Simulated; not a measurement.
# B2W: what a guessed cell relaxes into, part 3 of 3

Where does this trial cell of B2W go when cell and atoms are let free?

DFT PBE, scalar-relativistic, plane waves, PAW. Earlier steps stand in the parts before.

### Step 4. Another rough relaxation

The end of the coarse run is made exact in the group found at a tolerance of 0.06 Å and reduced to its primitive cell, now 3 atoms.

The input, input.yaml:

```yaml
crystal:
  lattice:
    - [3.0706313808, 0.0, 0.0]
    - [0.0, 3.0706313808, 0.0]
    - [0.0, 0.0, 3.281096898]
  atoms:
    - { symbol: B, position: [0.0, 0.5, 0.0] }
    - { symbol: B, position: [0.5, 0.0, 0.0] }
    - { symbol: W, position: [0.0, 0.0, 0.5] }
basis:
  ecutwfc: 420
kpoints:
  mp_grid: { grid: [6, 6, 6] }
hamiltonian:
  xc: pbe
scf:
  occupations: { method: gaussian, width: 0.1 }
  lower_state_search: "off"
output:
  forces: true
  stress: true
  eigenvalues: true
relax:
  adjacent_minimum: "off"
  f_tol: 0.04
  max_steps: 70
  cell: { stress_tol: 0.4 }
```

Run with:

```
$ dft run input.yaml --threads 1 --pin off --max-ram 2560MiB --backend cpu --events-out ev --progress --plain --runs-dir out
```

The program printed, shortened:

```text
[...]
relax step   3: F+E_penalty+E_count = -10695.84661768 eV  Δ(F+E_penalty+E_count) = +1.370e-4 eV  max|allowed force component| = 1.381e-30 eV/Å  Δτ_max = 0.0000 Å  P = +0.142 GPa  Ω = 30.785 Å³  stress off target by 2.58e-1 GPa  SCF on the basis re-selected at this cell (its energy is not [...]
SCF converged after 7 iterations
Free energy (F): -10695.846618 eV
[...]
E sigma→0 (E₀):  -10695.845619 eV
[...]
  cell:  # Å, volume = 30.7850 Å³
    - [3.056479490512907, 9.419185846148496e-35, 0.0]
    - [9.419185846148496e-35, 3.056479490512907, 0.0]
    - [0.0, 0.0, 3.295305781811309]
  atoms:
    - { symbol: B, position: [9.80015236254452e-37, 0.49999999999999994, 0.0] }
    - { symbol: B, position: [0.49999999999999994, -2.6727647100921956e-51, 0.0] }
    - { symbol: W, position: [-9.80015236254455e-37, 0.0, 0.49999999999999994] }
```

It took 5.2 s on 1 thread of Intel Xeon Platinum 8259CL at 2.50GHz (Skylake/Cascade Lake), shared host; peak memory 0.37 GiB.

### Step 5. Relaxation on the finer mesh

The end of the coarse run is made exact in the group found at a tolerance of 0.06 Å and reduced to its primitive cell.

The input, input.yaml:

```yaml
crystal:
  lattice:
    - [3.0564794905, 0.0, 0.0]
    - [0.0, 3.0564794905, 0.0]
    - [0.0, 0.0, 3.2953057818]
  atoms:
    - { symbol: B, position: [0.0, 0.5, 0.0] }
    - { symbol: B, position: [0.5, 0.0, 0.0] }
    - { symbol: W, position: [0.0, 0.0, 0.5] }
basis:
  ecutwfc: 420
kpoints:
  mp_grid: { grid: [16, 16, 14] }
hamiltonian:
  xc: pbe
scf:
  occupations: { method: gaussian, width: 0.1 }
output:
  forces: true
  stress: true
  eigenvalues: true
relax:
  adjacent_minimum: "off"
  f_tol: 0.01
  max_steps: 80
  cell: { stress_tol: 0.05 }
```

Run with:

```
$ dft run input.yaml --threads 1 --pin off --max-ram 2560MiB --backend cpu --events-out ev --progress --plain --runs-dir out
```

The program printed:

```text
Warning: RAYON_NUM_THREADS=1 ignored (pool sized by the plan → 1); use --threads N
[... 9 set-up lines as earlier in the session ...]
Crystal: 3 atoms, lattice volume = 30.785 Å³
Basis set: ecut = 420 eV, 611 PW (Γ), exchange–correlation on 48×48×48 points (8 copies of the dense FFT grid, shifted against one another)
Bands: 14, of which v1, the nominal top of the filled ones, is band 10 counted from 1 (9 counted from 0)
Symmetry: 16 space group operations
Space group: P4/mmm (ITA 123), of the structure as read, at distance tolerance 3.1e-5 Å
k-points: 360 of 3584
[... 8 set-up lines as earlier in the session ...]
SCF iter   1: F=—  HF=-10695.845366 eV  |F-HF|=—  |Δ(HF+E_count)|=         —  Δρ=1.13e-2  dr2=4.56e-2  ethr=1.77e-3  ⟨swp⟩=5.3  Hψ=27386  notcnv=0
preconditioner: auto → none  [metal: Δε(μ)=0.007 eV  Ē_g=8.456 eV  σ=0.100 eV  W_gap=0.04  n_scr=6 (ndim 8)  ℏωp=23.2 eV  f_vac=0.000  D(μ)=0.78/eV (n_scr^D=6)  sad-step TF]
SCF iter   2: F=—  HF=-10695.836438 eV  |F-HF|=—  |Δ(HF+E_count)|=   8.93e-3  Δρ=6.91e-3  dr2=1.98e-2  ethr=2.28e-4  ⟨swp⟩=1.0  Hψ=7920  notcnv=0
SCF iter   3: F=—  HF=-10695.829996 eV  |F-HF|=—  |Δ(HF+E_count)|=   6.44e-3  Δρ=4.38e-4  dr2=4.76e-5  ethr=9.89e-5  ⟨swp⟩=2.0  Hψ=7176  notcnv=0
SCF iter   4: F=—  HF=-10695.830030 eV  |F-HF|=—  |Δ(HF+E_count)|=   3.37e-5  Δρ=1.77e-4  dr2=8.13e-6  ethr=2.38e-7  ⟨swp⟩=2.0  Hψ=8332  notcnv=0
iter 5 did not close the SCF: its close was put off for the readings that it lacked (scf_convergence_deferred on its scf_iter line)
SCF iter   5: F=-10695.830029 eV  HF=-10695.830029 eV  |F-HF|=1.87e-8  |Δ(HF+E_count)|=   1.27e-6  Δρ=2.20e-5  dr2=6.05e-8  ethr=4.07e-8  ⟨swp⟩=2.6  Hψ=8048  notcnv=0
SCF iter   6: F=-10695.830029 eV  HF=-10695.830029 eV  |F-HF|=6.91e-11  |Δ(HF+E_count)|=   3.29e-8  Δρ=2.25e-6  dr2=4.93e-10  ethr=3.03e-10  ⟨swp⟩=3.3  Hψ=20488  notcnv=0
SCF 1 converged in 6 iterations: F = -10695.830029 eV  dr2 = 4.93e-10
relax step   1: F+E_penalty+E_count = -10695.83002893 eV  Δ(F+E_penalty+E_count) = +0.000e0 eV  max|allowed force component| = 5.391e-30 eV/Å  Δτ_max = 0.0000 Å  P = +0.397 GPa  Ω = 30.785 Å³  (6 SCF iters, dr2 threshold 1.00e-7 eV, accepted)
Crystal: 3 atoms, lattice volume = 30.964 Å³
[... 2 set-up lines as earlier in the session ...]
iter 1 solved again at ethr=8.18e-6 eV; its pass at ethr=3.10e-3 eV (dr2=1.64e-3 eV) is discarded
SCF iter   1: F=—  HF=-10695.837002 eV  |F-HF|=—  |Δ(HF+E_count)|=         —  Δρ=2.14e-3  dr2=1.86e-3  ethr=8.18e-6  ⟨swp⟩=1.3  Hψ=33527  notcnv=0
preconditioner: auto → none  [metal: Δε(μ)=0.011 eV  Ē_g=8.411 eV  σ=0.100 eV  W_gap=0.06  n_scr=6 (ndim 8)  ℏωp=23.1 eV  f_vac=0.000  D(μ)=0.81/eV (n_scr^D=6)]
SCF iter   2: F=—  HF=-10695.836656 eV  |F-HF|=—  |Δ(HF+E_count)|=   3.46e-4  Δρ=8.00e-4  dr2=1.69e-4  ethr=8.18e-6  ⟨swp⟩=2.2  Hψ=6566  notcnv=0
SCF iter   3: F=—  HF=-10695.836632 eV  |F-HF|=—  |Δ(HF+E_count)|=   2.42e-5  Δρ=1.45e-4  dr2=3.19e-6  ethr=8.45e-7  ⟨swp⟩=2.3  Hψ=6460  notcnv=0
iter 4 did not close the SCF: its close was put off for the readings that it lacked (scf_convergence_deferred on its scf_iter line)
SCF iter   4: F=-10695.836633 eV  HF=-10695.836633 eV  |F-HF|=2.50e-9  |Δ(HF+E_count)|=   4.46e-7  Δρ=2.02e-5  dr2=7.08e-8  ethr=1.59e-8  ⟨swp⟩=2.3  Hψ=7142  notcnv=0
iter 5 did not close the SCF: its close was put off for the readings that it lacked (scf_convergence_deferred on its scf_iter line)
SCF iter   5: F=-10695.836633 eV  HF=-10695.836633 eV  |F-HF|=2.60e-10  |Δ(HF+E_count)|=   2.08e-8  Δρ=3.01e-6  dr2=1.67e-9  ethr=3.54e-10  ⟨swp⟩=2.2  Hψ=7312  notcnv=0
SCF iter   6: F=-10695.836633 eV  HF=-10695.836633 eV  |F-HF|=1.09e-11  |Δ(HF+E_count)|=  5.75e-10  Δρ=4.72e-7  dr2=3.51e-11  ethr=8.35e-12  ⟨swp⟩=1.7  Hψ=14565  notcnv=0
SCF 2 converged in 6 iterations: F = -10695.836633 eV  dr2 = 3.51e-11
relax step   2: F+E_penalty+E_count = -10695.83663270 eV  Δ(F+E_penalty+E_count) = -6.604e-3 eV  max|allowed force component| = 1.972e-31 eV/Å  Δτ_max = 0.0000 Å  P = -0.084 GPa  Ω = 30.964 Å³  energy of the carried Pulay correction = -1.951e-4 eV  (6 SCF iters, dr2 threshold 3.00e-7 eV, accepted)
Crystal: 3 atoms, lattice volume = 30.974 Å³
iter 1 solved again at ethr=6.83e-7 eV; its pass at ethr=3.10e-3 eV (dr2=1.37e-4 eV) is discarded
SCF iter   1: F=—  HF=-10695.836974 eV  |F-HF|=—  |Δ(HF+E_count)|=         —  Δρ=5.61e-4  dr2=1.14e-4  ethr=6.83e-7  ⟨swp⟩=2.4  Hψ=32799  notcnv=0
preconditioner: auto → none  [metal: Δε(μ)=0.014 eV  Ē_g=8.419 eV  σ=0.100 eV  W_gap=0.08  n_scr=6 (ndim 8)  ℏωp=23.1 eV  f_vac=0.000  D(μ)=0.81/eV (n_scr^D=6)]
SCF iter   2: F=—  HF=-10695.836958 eV  |F-HF|=—  |Δ(HF+E_count)|=   1.57e-5  Δρ=2.18e-4  dr2=1.11e-5  ethr=5.68e-7  ⟨swp⟩=2.3  Hψ=6875  notcnv=0
iter 3 did not close the SCF: its close was put off for the readings that it lacked (scf_convergence_deferred on its scf_iter line)
SCF iter   3: F=-10695.836957 eV  HF=-10695.836957 eV  |F-HF|=3.15e-8  |Δ(HF+E_count)|=   1.52e-6  Δρ=3.78e-5  dr2=1.51e-7  ethr=5.54e-8  ⟨swp⟩=2.3  Hψ=6704  notcnv=0
iter 4 did not close the SCF: its close was put off for the readings that it lacked (scf_convergence_deferred on its scf_iter line)
SCF iter   4: F=-10695.836957 eV  HF=-10695.836957 eV  |F-HF|=2.55e-9  |Δ(HF+E_count)|=   5.15e-8  Δρ=2.70e-6  dr2=3.42e-9  ethr=7.56e-10  ⟨swp⟩=2.2  Hψ=7866  notcnv=0
iter 5 did not close the SCF: its close was put off for the readings that it lacked (scf_convergence_deferred on its scf_iter line)
SCF iter   5: F=-10695.836957 eV  HF=-10695.836957 eV  |F-HF|=5.46e-12  |Δ(HF+E_count)|=  4.87e-10  Δρ=2.79e-7  dr2=1.82e-11  ethr=1.71e-11  ⟨swp⟩=2.3  Hψ=7357  notcnv=0
SCF iter   6: F=-10695.836957 eV  HF=-10695.836957 eV  |F-HF|=3.64e-12  |Δ(HF+E_count)|=  9.09e-12  Δρ=4.64e-8  dr2=7.89e-13  ethr=1.00e-12  ⟨swp⟩=1.0  Hψ=11627  notcnv=0
SCF 3 converged in 6 iterations: F = -10695.836957 eV  dr2 = 7.89e-13
relax step   3: F+E_penalty+E_count = -10695.83695672 eV  Δ(F+E_penalty+E_count) = -3.240e-4 eV  max|allowed force component| = 7.724e-31 eV/Å  Δτ_max = 0.0000 Å  P = +0.191 GPa  Ω = 30.974 Å³  energy of the carried Pulay correction = -2.038e-4 eV  (6 SCF iters, dr2 threshold 3.00e-7 eV, accepted)
Crystal: 3 atoms, lattice volume = 30.997 Å³
iter 1 solved again at ethr=1.38e-8 eV; its pass at ethr=3.10e-3 eV (dr2=2.76e-6 eV) is discarded
SCF iter   1: F=—  HF=-10695.836943 eV  |F-HF|=—  |Δ(HF+E_count)|=         —  Δρ=8.95e-5  dr2=2.69e-6  ethr=1.38e-8  ⟨swp⟩=2.3  Hψ=31987  notcnv=0
preconditioner: auto → none  [metal: Δε(μ)=0.023 eV  Ē_g=8.414 eV  σ=0.100 eV  W_gap=0.13  n_scr=6 (ndim 8)  ℏωp=23.1 eV  f_vac=0.000  D(μ)=0.81/eV (n_scr^D=6)]
iter 2 did not close the SCF: its close was put off for the readings that it lacked (scf_convergence_deferred on its scf_iter line)
SCF iter   2: F=-10695.836948 eV  HF=-10695.836948 eV  |F-HF|=9.55e-8  |Δ(HF+E_count)|=   5.39e-6  Δρ=3.51e-5  dr2=2.66e-7  ethr=1.35e-8  ⟨swp⟩=2.0  Hψ=6846  notcnv=0
iter 3 did not close the SCF: its close was put off for the readings that it lacked (scf_convergence_deferred on its scf_iter line)
SCF iter   3: F=-10695.836948 eV  HF=-10695.836948 eV  |F-HF|=2.51e-9  |Δ(HF+E_count)|=   5.11e-8  Δρ=8.37e-6  dr2=1.17e-8  ethr=1.33e-9  ⟨swp⟩=2.5  Hψ=7018  notcnv=0
iter 4 did not close the SCF: its close was put off for the readings that it lacked (scf_convergence_deferred on its scf_iter line)
SCF iter   4: F=-10695.836948 eV  HF=-10695.836948 eV  |F-HF|=3.46e-11  |Δ(HF+E_count)|=  7.64e-11  Δρ=1.14e-6  dr2=1.37e-10  ethr=5.85e-11  ⟨swp⟩=2.6  Hψ=7552  notcnv=0
iter 5 did not close the SCF: its close was put off for the readings that it lacked (scf_convergence_deferred on its scf_iter line)
SCF iter   5: F=-10695.836948 eV  HF=-10695.836948 eV  |F-HF|=0.00e0  |Δ(HF+E_count)|=  5.28e-11  Δρ=9.36e-8  dr2=1.31e-12  ethr=1.00e-12  ⟨swp⟩=2.0  Hψ=7284  notcnv=0
SCF iter   6: F=-10695.836948 eV  HF=-10695.836948 eV  |F-HF|=3.64e-12  |Δ(HF+E_count)|=  3.64e-12  Δρ=1.35e-8  dr2=1.90e-14  ethr=1.00e-12  ⟨swp⟩=1.0  Hψ=11520  notcnv=0
SCF 4 converged in 6 iterations: F = -10695.836948 eV  dr2 = 1.90e-14
relax step   4: F+E_penalty+E_count = -10695.83694799 eV  Δ(F+E_penalty+E_count) = +8.727e-6 eV  max|allowed force component| = 3.780e-31 eV/Å  Δτ_max = 0.0000 Å  P = -0.048 GPa  Ω = 30.997 Å³  energy of the carried Pulay correction = -2.296e-4 eV  (6 SCF iters, dr2 threshold 2.66e-7 eV, accepted)
Crystal: 3 atoms, lattice volume = 30.991 Å³
iter 1 solved again at ethr=1.54e-9 eV; its pass at ethr=3.10e-3 eV (dr2=3.07e-7 eV) is discarded
SCF iter   1: F=—  HF=-10695.836949 eV  |F-HF|=—  |Δ(HF+E_count)|=         —  Δρ=2.51e-5  dr2=2.97e-7  ethr=1.54e-9  ⟨swp⟩=2.1  Hψ=31759  notcnv=0
preconditioner: auto → none  [metal: Δε(μ)=0.024 eV  Ē_g=8.416 eV  σ=0.100 eV  W_gap=0.13  n_scr=6 (ndim 8)  ℏωp=23.1 eV  f_vac=0.000  D(μ)=0.81/eV (n_scr^D=6)]
SCF iter   2: F=—  HF=-10695.836955 eV  |F-HF|=—  |Δ(HF+E_count)|=   6.10e-6  Δρ=8.80e-6  dr2=2.71e-8  ethr=1.49e-9  ⟨swp⟩=2.4  Hψ=6700  notcnv=0
iter 3 did not close the SCF: its close was put off for the readings that it lacked (scf_convergence_deferred on its scf_iter line)
SCF iter   3: F=-10695.836955 eV  HF=-10695.836955 eV  |F-HF|=4.62e-10  |Δ(HF+E_count)|=   6.87e-9  Δρ=1.83e-6  dr2=9.60e-10  ethr=1.35e-10  ⟨swp⟩=2.3  Hψ=6575  notcnv=0
iter 4 did not close the SCF: its close was put off for the readings that it lacked (scf_convergence_deferred on its scf_iter line)
SCF iter   4: F=-10695.836955 eV  HF=-10695.836955 eV  |F-HF|=1.09e-11  |Δ(HF+E_count)|=  1.35e-10  Δρ=3.17e-7  dr2=1.33e-11  ethr=4.80e-12  ⟨swp⟩=2.1  Hψ=7067  notcnv=0
iter 5 did not close the SCF: its close was put off for the readings that it lacked (scf_convergence_deferred on its scf_iter line)
SCF iter   5: F=-10695.836955 eV  HF=-10695.836955 eV  |F-HF|=0.00e0  |Δ(HF+E_count)|=  9.09e-12  Δρ=4.35e-8  dr2=2.30e-13  ethr=1.00e-12  ⟨swp⟩=1.0  Hψ=5040  notcnv=0
iter 6 did not close the SCF: its close was put off for the readings that it lacked (scf_convergence_deferred on its scf_iter line)
SCF iter   6: F=-10695.836955 eV  HF=-10695.836955 eV  |F-HF|=3.64e-12  |Δ(HF+E_count)|=  1.82e-12  Δρ=7.58e-9  dr2=6.18e-15  ethr=1.00e-12  ⟨swp⟩=1.0  Hψ=5040  notcnv=0
SCF iter   7: F=-10695.836955 eV  HF=-10695.836955 eV  |F-HF|=0.00e0  |Δ(HF+E_count)|=    0.00e0  Δρ=1.60e-9  dr2=1.11e-15  ethr=1.00e-12  ⟨swp⟩=1.0  Hψ=11523  notcnv=0
SCF 5 converged in 7 iterations: F = -10695.836955 eV  dr2 = 1.11e-15
relax step   5: F+E_penalty+E_count = -10695.83695520 eV  Δ(F+E_penalty+E_count) = -7.210e-6 eV  max|allowed force component| = 7.560e-31 eV/Å  Δτ_max = 0.0000 Å  P = -0.000 GPa  Ω = 30.991 Å³  energy of the carried Pulay correction = -2.232e-4 eV  (7 SCF iters, dr2 threshold 6.82e-9 eV, accepted)
Initial wavefunctions: pseudopotential atomic-orbital guess (no wavefunctions were taken with the density)
iter 1 solved again at ethr=1.90e-8 eV; its pass at ethr=3.10e-3 eV (dr2=3.80e-6 eV) is discarded
SCF iter   1: F=—  HF=-10695.837232 eV  |F-HF|=—  |Δ(HF+E_count)|=         —  Δρ=9.87e-5  dr2=1.54e-7  ethr=1.90e-8  ⟨swp⟩=3.4  Hψ=41789  notcnv=0
SCF iter   2: F=—  HF=-10695.837244 eV  |F-HF|=—  |Δ(HF+E_count)|=   1.17e-5  Δρ=4.94e-5  dr2=3.72e-8  ethr=7.68e-10  ⟨swp⟩=1.9  Hψ=6411  notcnv=0
SCF iter   3: F=—  HF=-10695.837246 eV  |F-HF|=—  |Δ(HF+E_count)|=   1.81e-6  Δρ=1.44e-6  dr2=1.79e-10  ethr=1.86e-10  ⟨swp⟩=2.1  Hψ=7162  notcnv=0
iter 4 did not close the SCF: its close was put off for the readings that it lacked (scf_convergence_deferred on its scf_iter line)
SCF iter   4: F=-10695.837246 eV  HF=-10695.837246 eV  |F-HF|=5.46e-12  |Δ(HF+E_count)|=  9.62e-10  Δρ=2.31e-7  dr2=9.08e-12  ethr=1.00e-12  ⟨swp⟩=2.0  Hψ=8228  notcnv=0
iter 5 did not close the SCF: its close was put off for the readings that it lacked (scf_convergence_deferred on its scf_iter line)
SCF iter   5: F=-10695.837246 eV  HF=-10695.837246 eV  |F-HF|=0.00e0  |Δ(HF+E_count)|=  1.82e-12  Δρ=4.94e-8  dr2=1.96e-13  ethr=1.00e-12  ⟨swp⟩=1.0  Hψ=5040  notcnv=0
iter 6 did not close the SCF: its close was put off for the readings that it lacked (scf_convergence_deferred on its scf_iter line)
SCF iter   6: F=-10695.837246 eV  HF=-10695.837246 eV  |F-HF|=1.82e-12  |Δ(HF+E_count)|=  3.64e-12  Δρ=1.20e-8  dr2=9.58e-15  ethr=1.00e-12  ⟨swp⟩=1.0  Hψ=5040  notcnv=0
iter 7 did not close the SCF: its close was put off for the readings that it lacked (scf_convergence_deferred on its scf_iter line)
SCF iter   7: F=-10695.837246 eV  HF=-10695.837246 eV  |F-HF|=3.64e-12  |Δ(HF+E_count)|=  5.46e-12  Δρ=2.20e-9  dr2=1.08e-15  ethr=1.00e-12  ⟨swp⟩=1.0  Hψ=5040  notcnv=0
SCF iter   8: F=-10695.837246 eV  HF=-10695.837246 eV  |F-HF|=0.00e0  |Δ(HF+E_count)|=  3.64e-12  Δρ=4.32e-10  dr2=2.45e-17  ethr=1.00e-12  ⟨swp⟩=3.0  Hψ=14695  notcnv=0
SCF 6 converged in 8 iterations: F = -10695.837246 eV  dr2 = 2.45e-17
relax step   6: F+E_penalty+E_count = -10695.83724595 eV  Δ(F+E_penalty+E_count) = -2.907e-4 eV  max|allowed force component| = 7.889e-31 eV/Å  Δτ_max = 0.0000 Å  P = +0.012 GPa  Ω = 30.991 Å³  stress off target by 2.65e-2 GPa  SCF on the basis re-selected at this cell (its energy is not comparable with the rows above)  (8 SCF iters)
basis re-selected at this cell: Δ(F+E_penalty+E_count) = -2.907e-4 eV, ΔP = +0.013 GPa vs the last step (what re-selecting the basis moved, of the pressure what is left beyond the Pulay correction that the steps carried, after the strain that the cell walked since its last selection, with what the two solves' SCF thresholds leave and, on support functions, any second-order correction that the steps lacked; it is no measure of the basis error at this ecutwfc). This SCF's stress stands 2.65e-2 GPa from its target on what of the cell is left free (relax.cell.stress_tol is 5.00e-2 GPa) and its largest allowed force component is 7.89e-31 eV/Å (relax.f_tol is 1.00e-2 eV/Å): within both
SCF converged after 8 iterations
Free energy (F): -10695.837246 eV
Harris-Foulkes:  -10695.837246 eV  (|F-HF|=0.00e0)
Internal energy: -10695.833194 eV  (E = F + TS)
E sigma→0 (E₀):  -10695.835220 eV
Entropy (-TS):   -0.004052 eV (-1.351 meV/atom)
Fermi energy:    16.254366 eV
--- Per-component energies (eV) ---
  E_band       = -118.560493
  E_kinetic    = 545.267792
  E_local      = -891.952135  (includes V_loc(G=0)·N_el)
  E_nonlocal   = 23.504191
  E_hartree    = 324.875963
  E_xc         = -330.904781
  E_vxc        = -314.698449  (∫ρ·V_xc dr)
  E_paw        = -8719.621284  (= ΣΔE_a)
  E_vpaw       = -130.433743  (= ΣTr[D̂ρ^β])
  E_aug_tail   = -0.000075  (compensation charges beyond the density's cutoff)
  E_ewald      = -1647.002866
  E_smearing   = -0.004052  (= −TS)
  E_closure    = -0.000000  (closes the sum)
  Σ components = -10695.837246   (vs F -10695.837246, Δ=0.00e0)
--- Forces (eV/Å), atoms counted from 1 ---
  atom   1  B      0.00000000     0.00000000     0.00000000
  atom   2  B      0.00000000     0.00000000     0.00000000
  atom   3  W     -0.00000000    -0.00000000     0.00000000
  max |Σ_I F_I| component: 5.92e-31 eV/Å
--- Stress (GPa, compression-positive) ---
        0.026465       0.000000       0.000000
        0.000000       0.026465       0.000000
        0.000000       0.000000      -0.015909
  P = ⅓ Tr σ = 0.0123 GPa (0.123 kbar)
--- Band table (eV; the first three rows and the last of 360) ---
  k-point 0: bands = ["-58.0305", "-22.5099", "-22.1163", "-22.1163", "2.8096", "10.9985", "11.9914", "14.4256", "14.4256", "15.0873", "16.5893", "16.5893", "18.0320", "20.4505"]
  k-point 1: bands = ["-58.0302", "-22.5213", "-22.1150", "-22.1150", "2.9051", "11.0143", "11.9169", "13.9978", "13.9978", "15.0144", "17.1103", "17.1103", "18.0465", "20.2590"]
  k-point 2: bands = ["-58.0292", "-22.5532", "-22.1115", "-22.1115", "3.1855", "11.0594", "11.6320", "13.2349", "13.2349", "14.9375", "18.0876", "18.1418", "18.1418", "19.8027"]
  k-point 359: bands = ["-57.9979", "-22.6607", "-22.3665", "-22.3665", "8.1869", "8.1869", "11.1692", "11.4321", "12.9458", "15.3828", "15.3828", "18.2617", "19.4487", "23.2797"]
--- Relaxed structure (5 steps of the walk, 5 accepted, 1 SCFs on fresh bases) ---
  F+E_penalty+E_count = -10695.83724595 eV   max|allowed force component| = 7.889e-31 eV/Å   (the final SCF, on the basis selected at the relaxed cell)
  cell:  # Å, volume = 30.9912 Å³
    - [3.086647467358695, 7.527598891455804e-34, 0.0]
    - [7.527598891455804e-34, 3.086647467358695, 0.0]
    - [0.0, 0.0, 3.252852876360488]
  atoms:
    - { symbol: B, position: [-3.672587178268944e-35, 0.5, 0.0] }
    - { symbol: B, position: [0.5, -1.082495327188737e-35, 0.0] }
    - { symbol: W, position: [-3.6725871782689445e-35, 2.066535371184564e-35, 0.5] }
```

It took 64 s on 1 thread of Intel Xeon Platinum 8259CL at 2.50GHz (Skylake/Cascade Lake), shared host; peak memory 0.5 GiB.

Step by step:

| step | energy from step 1 (eV/cell) | largest force component (eV/Å) | pressure (GPa) | volume (Å³) |
| --- | --- | --- | --- | --- |
| 1 | 0.0000 | 0.0000 | 0.40 | 30.78 |
| 2 | -0.0066 | 0.0000 | -0.08 | 30.96 |
| 3 | -0.0069 | 0.0000 | 0.19 | 30.97 |
| 4 | -0.0069 | 0.0000 | -0.05 | 31.00 |
| 5 | -0.0069 | 0.0000 | 0.00 | 30.99 |
| 6 | -0.0072 | 0.0000 | 0.01 | 30.99 |

Step 1 is the start. Step 6 repeats the geometry before it on a plane-wave basis chosen anew for that cell, so its energy need not be comparable with the rows above.

|  | before | after | change |
| --- | --- | --- | --- |
| a (Å) | 3.056 | 3.087 | +1.0 % |
| b (Å) | 3.056 | 3.087 | +1.0 % |
| c (Å) | 3.295 | 3.253 | -1.3 % |
| volume (Å³/atom) | 10.26 | 10.33 | +0.7 % |
| shortest distance (Å) | 2.161 | 2.183 | +1.0 % |
| space group (0.01 Å) | P4/mmm | P4/mmm | same |

The run keeps the 16 symmetry operations of the start, so it could not have lowered the symmetry.

### Step 6. Outcome

The summary covers parts 1 to 3. Changes of volume or cell count from the first structure of part 1.

| quantity | value |
| --- | --- |
| symmetry at the end (tolerance 0.05 Å) | space group P4/mmm (No. 123) |
| conventional cell | a = 3.087 Å, b = 3.087 Å, c = 3.253 Å, α = 90.00°, β = 90.00°, γ = 90.00° |
| volume | 10.33 Å³/atom |
| energy over the elements | +0.27 eV/atom |
| gap on the mesh | none (metal) |

**Reading.** The symmetry goes from space group P4mm (No. 99) to space group P4/mmm (No. 123), and the volume per atom shrinks by 5.0 % from the first guess. The formation energy is positive, so the separate elements lie lower. No finished test with a distortion of lower symmetry is shown, so the end may be a saddle point. Spin-orbit coupling is left out for W. Where forces pass 15 eV/Å atoms stand far too close, the PAW spheres overlap strongly and those numbers are rough.
